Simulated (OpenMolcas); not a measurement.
# C3H2F4 (SMILES F/C=C/C(F)(F)F): a chain of runs

Aim: the energy (HF/ANO-R0), then a single-point energy (CASSCF(2,2)/ANO-R1), then an energy scan (CASPT2(2,2)/ANO-R1), then an energy scan (SC-NEVPT2(2,2)/ANO-R1), then an energy scan (MC-PDFT[tPBE](2,2)/ANO-R1) of C3H2F4. 

The results are computed with OpenMolcas 26.06.

**1. The system as given**

C3H2F4 has 9 atoms, charge 0, and is taken as a singlet. As SMILES, `F/C=C/C(F)(F)F`. The shape is that of a PBE0-D4/def2-TZVP optimisation.

Bond lengths: F1–C2 1.325 Å, C2–C3 1.319 Å, C3–C4 1.485 Å, C4–F5 1.341 Å, C4–F6 1.341 Å, C4–F7 1.339 Å, C2–H8 1.083 Å, C3–H9 1.082 Å. Some angles: F1–C2–C3 121.5°, C2–C3–C4 121.6°, C3–C4–F5 111.3°, C3–C4–F6 111.3°, C3–C4–F7 112.7°, F5–C4–F6 106.6°, F5–C4–F7 107.3°, F6–C4–F7 107.3°, F1–C2–H8 113.1°, C3–C2–H8 125.3°.

**2. A single-point energy at HF/ANO-R0 (sfX2C) (run 1)**

input.xyz

```xyz
9

F      0.590290    -2.058840     1.419150
C      0.552520    -1.156780     0.448730
C     -0.245360    -0.108770     0.511630
C     -0.289000     0.902920    -0.574830
F     -1.519290     1.000270    -1.099280
F      0.030820     2.122030    -0.117010
F      0.551000     0.620850    -1.578300
H      1.230340    -1.380110    -0.366320
H     -0.901340     0.058430     1.356220
```

step1.inp

```
>>> EXPORT MOLCAS_PRINT=2

&GATEWAY
 Coord=input.xyz
 Basis=ANO-R0
 Group=NoSym

&SEWARD

&SCF
 PrOrbitals=0

&LOCALISATION
 Occupied
 Freeze
 Pipek-Mezey

&LOCALISATION
 FileOrb=$Project.LocOrb
 Virtual
 Pipek-Mezey
```

Command:

```bash
export MOLCAS_MEM=1860
pymolcas step1.inp > step1.log
```

Log:

```text
--- Start Module: gateway ---
[...]
--- Stop Module: gateway /rc=_RC_ALL_IS_WELL_ ---
[...]
      Basis functions           37
[...]
       Convergence after  11 Iterations
[...]
::    Total SCF energy                               -512.2097766808
[...]
      Total spin, S                                     0.0000000000
[...]
      Total electronic charge=   56.000000
      Total            charge=   -0.000000
[...]
      Dipole Moment (debye):
      Origin of the operator (angstrom)=   -0.0530    0.2308   -0.1799
                   X=  4.9838E-01               Y= -8.8573E-01               Z=  2.2464E-01           Total=  1.0408E+00
      Quadrupole Moment (debye*angstrom):
[...]
--- Start Module: localisation ---
[...]
--- Stop Module: localisation /rc=_RC_ALL_IS_WELL_ ---
--- Start Module: localisation ---
[...]
--- Stop Module: localisation /rc=_RC_ALL_IS_WELL_ ---
[...]
```

It took 5.1 s on 1 thread of Intel Xeon Platinum 8488C (Sapphire Rapids), shared host; peak memory 0.39 GiB.

**3. The energy at CASSCF(2,2)/ANO-R1 (sfX2C, RICD fitting) (run 2)**

input.xyz is that of step 2.

step2.inp

```
* C3H2F4 CASSCF
>>> EXPORT MOLCAS_PRINT=2
&GATEWAY
Coord = input.xyz
Basis = ANO-R0
Group = NoSym
&SEWARD
&RASSCF
FileOrb = $CurrDir/step1.LocOrb
Alter = 2
1 24 28
1 29 30
Spin = 1
Nactel = 2 0 0
Inactive = 27
Ras2 = 2
OrbListing = Nothing
>>> COPY $Project.RunFile RUNFIL1
>>> COPY $Project.RasOrb INPORB
&GATEWAY
Coord = input.xyz
Basis = ANO-R1
Group = NoSym
RICD
&SEWARD
>>> COPY $Project.RunFile RUNFIL2
&EXPBAS
&RASSCF
FileOrb = $Project.ExpOrb
Spin = 1
Nactel = 2 0 0
Inactive = 27
Ras2 = 2
OrbListing = Nothing
```

Command:

```bash
export MOLCAS_MEM=1860
pymolcas step2.inp > step2.log
```

Log:

```text
--- Start Module: gateway ---
[...]
      Basis functions           37
[...]
      Number of active orbitals                  2
[...]
      Spin quantum number                      0.0
[...]
      Active orbitals                            2
[...]
      Number of CSFs                             3
[...]
      Number of root(s) required                 1
[...]
      Convergence after 11 iterations
[...]
      printout of CI-coefficients larger than  0.05 for root  1
      energy=    -512.219370
      conf/sym  11     Coeff  Weight
             1  20   0.99629 0.99259
             3  02  -0.08608 0.00741
      Natural orbitals and occupation numbers for root  1
      sym 1:   1.985179   0.014821
      ************************************************************************************************************************
      *                                                    Final results                                                     *
[...]
::    RASSCF root number  1 Total energy:   -512.21937006
[...]
      Basis functions          108
[...]
      Convergence after 14 iterations
[...]
      Natural orbitals and occupation numbers for root  1
      sym 1:   1.983500   0.016500
      ************************************************************************************************************************
      *                                                    Final results                                                     *
[...]
::    RASSCF root number  1 Total energy:   -513.09973029
[...]
      Total electronic charge=   56.000000
      Total            charge=   -0.000000
[...]
      Dipole Moment (debye):
      Origin of the operator (angstrom)=   -0.0530    0.2308   -0.1799
                   X=  4.3767E-01               Y= -1.1195E+00               Z=  5.8764E-01           Total=  1.3380E+00
      Quadrupole Moment (debye*angstrom):
[...]
```

Wall time 13 s (1 thread of Intel Xeon Platinum 8488C (Sapphire Rapids), shared host); peak memory 0.39 GiB.

**4. An energy scan at CASPT2(2,2)/ANO-R1 (sfX2C, RICD fitting, ipea shift 0.25 Eh, pt2 variant SS) (run 3)**

step3.input

```
* C3H2F4 CASPT2
>>> COPY $CurrDir/step2.RasOrb $Project.RasOrb
>>> ForEach K in (1, 2, 3, 4, 5, 6, 7, 8, 9)

&GATEWAY
  Coord=$CurrDir/point$K.xyz
  Basis=ANO-R1
  Group=NoSym
  RICD

&SEWARD

&RASSCF
  FileOrb=$Project.RasOrb
  Spin=1
  Nactel=2 0 0
  Inactive=27
  Ras2=2
  OrbListing=Nothing

&CASPT2
  Imaginary=0.2
  Frozen=7
>>> EndDo
```

Command:

```bash
export MOLCAS_MEM=1860
pymolcas step3.input > step3.log
```

Log:

```text
[...]
      Basis functions          108
[...]
      Number of active orbitals                  2
[...]
      Spin quantum number                      0.0
[...]
      Active orbitals                            2
[...]
      Number of CSFs                             3
[...]
      Number of root(s) required                 1
[...]
      Convergence after 10 iterations
[...]
      printout of CI-coefficients larger than  0.05 for root  1
      energy=    -513.088856
      conf/sym  11     Coeff  Weight
             1  20   0.99714 0.99429
             3  02  -0.07556 0.00571
      Natural orbitals and occupation numbers for root  1
      sym 1:   1.988582   0.011418
      ************************************************************************************************************************
      *                                                    Final results                                                     *
[...]
::    RASSCF root number  1 Total energy:   -513.08885602
[...]
::    CASPT2 Root  1     Total energy:   -514.23444172
[...]
      Convergence after  9 iterations
[...]
      Natural orbitals and occupation numbers for root  1
      sym 1:   1.983518   0.016482
      ************************************************************************************************************************
      *                                                    Final results                                                     *
[...]
      Convergence after 10 iterations
[...]
      Convergence after 10 iterations
[...]
      Convergence after  9 iterations
[...]
::    RASSCF root number  1 Total energy:   -512.92919478
[...]
::    CASPT2 Root  1     Total energy:   -514.06891991
[...]
      Convergence after  9 iterations
[...]
::    RASSCF root number  1 Total energy:   -512.92074324
[...]
      Reference weight:           0.77960
[...]
::    CASPT2 Root  1     Total energy:   -514.05830111
[...]
```

Wall time 89 s (1 thread of Intel Xeon Platinum 8488C (Sapphire Rapids), shared host); peak memory 0.099 GiB.

The scan, from its lowest point:

```csv
H8–C2 (Å),energy (kJ/mol)
0.975,27.7
1.083,0.0
1.192,15.4
1.354,76.3
1.571,179.2
1.842,296.3
2.167,395.5
2.600,462.3
3.250,490.1
```

**5. The energy along one coordinate at SC-NEVPT2(2,2)/ANO-R1 (sfX2C, RICD fitting, pt2 variant SC-NEVPT2) (run 4)**

step4.input

```
* C3H2F4 NEVPT2
>>> COPY $CurrDir/step2.RasOrb $Project.RasOrb
>>> ForEach K in (1, 2, 3, 4, 5, 6, 7, 8, 9)

&GATEWAY
 Coord=$CurrDir/point$K.xyz
 Basis=ANO-R1
 Group=NoSym
 RICD

&SEWARD

&RASSCF
 FileOrb=$Project.RasOrb
 Spin=1
 Nactel=2 0 0
 Inactive=27
 Ras2=2
 OrbListing=Nothing

&CASPT2
 SC-NEVPT2
 Frozen=7
>>> EndDo
```

Command:

```bash
export MOLCAS_MEM=1860
pymolcas step4.input > step4.log
```

Log:

```text
--- Start Module: gateway ---
[...]
      Basis functions          108
[...]
      Number of active orbitals                  2
[...]
      Spin quantum number                      0.0
[...]
      Active orbitals                            2
[...]
      Number of CSFs                             3
[...]
      Number of root(s) required                 1
[...]
      Convergence after 10 iterations
[...]
      printout of CI-coefficients larger than  0.05 for root  1
      energy=    -513.088856
      conf/sym  11     Coeff  Weight
             1  20   0.99714 0.99429
             3  02  -0.07556 0.00571
      Natural orbitals and occupation numbers for root  1
      sym 1:   1.988582   0.011418
      ************************************************************************************************************************
      *                                                    Final results                                                     *
[...]
::    RASSCF root number  1 Total energy:   -513.08885602
[...]
::    SC-NEVPT2 Root  1     Total energy:   -514.23036375
[...]
      Convergence after  9 iterations
[...]
      Natural orbitals and occupation numbers for root  1
      sym 1:   1.983518   0.016482
      ************************************************************************************************************************
      *                                                    Final results                                                     *
[...]
      Convergence after 10 iterations
[...]
      Convergence after 10 iterations
[...]
      Convergence after  9 iterations
[...]
::    RASSCF root number  1 Total energy:   -512.92919478
[...]
::    SC-NEVPT2 Root  1     Total energy:   -514.06472097
[...]
      Convergence after  9 iterations
[...]
::    RASSCF root number  1 Total energy:   -512.92074324
[...]
::    SC-NEVPT2 Root  1     Total energy:   -514.05437063
[...]
```

Wall time 79 s (1 thread of Intel Xeon Platinum 8488C (Sapphire Rapids), shared host); peak memory 0.099 GiB.

The scan, from its lowest point:

```csv
H8–C2 (Å),energy (kJ/mol)
0.975,28.6
1.083,0.0
1.192,14.5
1.354,74.5
1.571,176.8
1.842,294.7
2.167,395.8
2.600,463.5
3.250,490.7
```

**6. The energy along one coordinate at MC-PDFT[tPBE](2,2)/ANO-R1 (sfX2C, RICD fitting) (run 5)**

step5.inp

```
>>> COPY $CurrDir/step2.RasOrb $Project.RasOrb
>>> ForEach K in (1, 2, 3, 4, 5, 6, 7, 8, 9)
&gateway
coord
$CurrDir/point$K.xyz
basis
ANO-R1
group
NoSym
ricd
&seward
&rasscf
fileorb
$Project.RasOrb
spin
1
nactel
2 0 0
inactive
27
ras2
2
orblisting
Nothing
&mcpdft
ksdft
T:PBE
>>> EndDo
```

Command:

```bash
export MOLCAS_MEM=1860
pymolcas step5.inp > step5.log
```

Log:

```text
--- Start Module: gateway ---
[...]
      Basis functions          108
[...]
      Number of active orbitals                  2
[...]
      Spin quantum number                      0.0
[...]
      Active orbitals                            2
[...]
      Number of CSFs                             3
[...]
      Number of root(s) required                 1
[...]
      Convergence after 10 iterations
[...]
      printout of CI-coefficients larger than  0.05 for root  1
      energy=    -513.088856
      conf/sym  11     Coeff  Weight
             1  20   0.99714 0.99429
             3  02  -0.07556 0.00571
      Natural orbitals and occupation numbers for root  1
      sym 1:   1.988582   0.011418
      ************************************************************************************************************************
      *                                                    Final results                                                     *
[...]
::    RASSCF root number  1 Total energy:   -513.08885602
[...]
::    MCPDFT root number  1 Total energy:   -514.85830613
[...]
      Convergence after  9 iterations
[...]
      Natural orbitals and occupation numbers for root  1
      sym 1:   1.983518   0.016482
      ************************************************************************************************************************
      *                                                    Final results                                                     *
[...]
      Convergence after 10 iterations
[...]
      Convergence after 10 iterations
[...]
      Convergence after  9 iterations
[...]
::    RASSCF root number  1 Total energy:   -512.92919478
[...]
::    MCPDFT root number  1 Total energy:   -514.68552301
[...]
      Convergence after  9 iterations
[...]
::    RASSCF root number  1 Total energy:   -512.92074324
[...]
::    MCPDFT root number  1 Total energy:   -514.67389541
[...]
```

It took 80 s on 1 thread of Intel Xeon Platinum 8488C (Sapphire Rapids), shared host; peak memory 0.084 GiB.

The scan, from its lowest point:

```csv
H8–C2 (Å),energy (kJ/mol)
0.975,28.6
1.083,0.0
1.192,13.9
1.354,72.9
1.571,175.1
1.842,296.1
2.167,405.1
2.600,482.3
3.250,512.8
```

**7. Summary of results**

```
                                                   quantity          value
                             run 1, HF/ANO-R0: total energy  -512.20978 Eh
                            run 1, HF/ANO-R0: dipole moment         1.04 D
                              run 1, HF/ANO-R0: HOMO energy      -11.47 eV
                              run 1, HF/ANO-R0: LUMO energy        4.29 eV
                            run 1, HF/ANO-R0: HOMO–LUMO gap       15.76 eV
                    run 2, CASSCF(2,2)/ANO-R1: total energy  -513.09973 Eh
  run 2, CASSCF(2,2)/ANO-R1: dipole moment (CASSCF density)         1.34 D
       run 3, CASPT2(2,2)/ANO-R1: lowest energy of the scan  -514.24499 Eh
    run 4, SC-NEVPT2(2,2)/ANO-R1: lowest energy of the scan  -514.24125 Eh
run 5, MC-PDFT[tPBE](2,2)/ANO-R1: lowest energy of the scan  -514.86920 Eh
```

**Reading.** Mulliken charges (run 1, HF/ANO-R0) run from -0.42 on C3 to +0.47 on C4; they depend strongly on the basis.
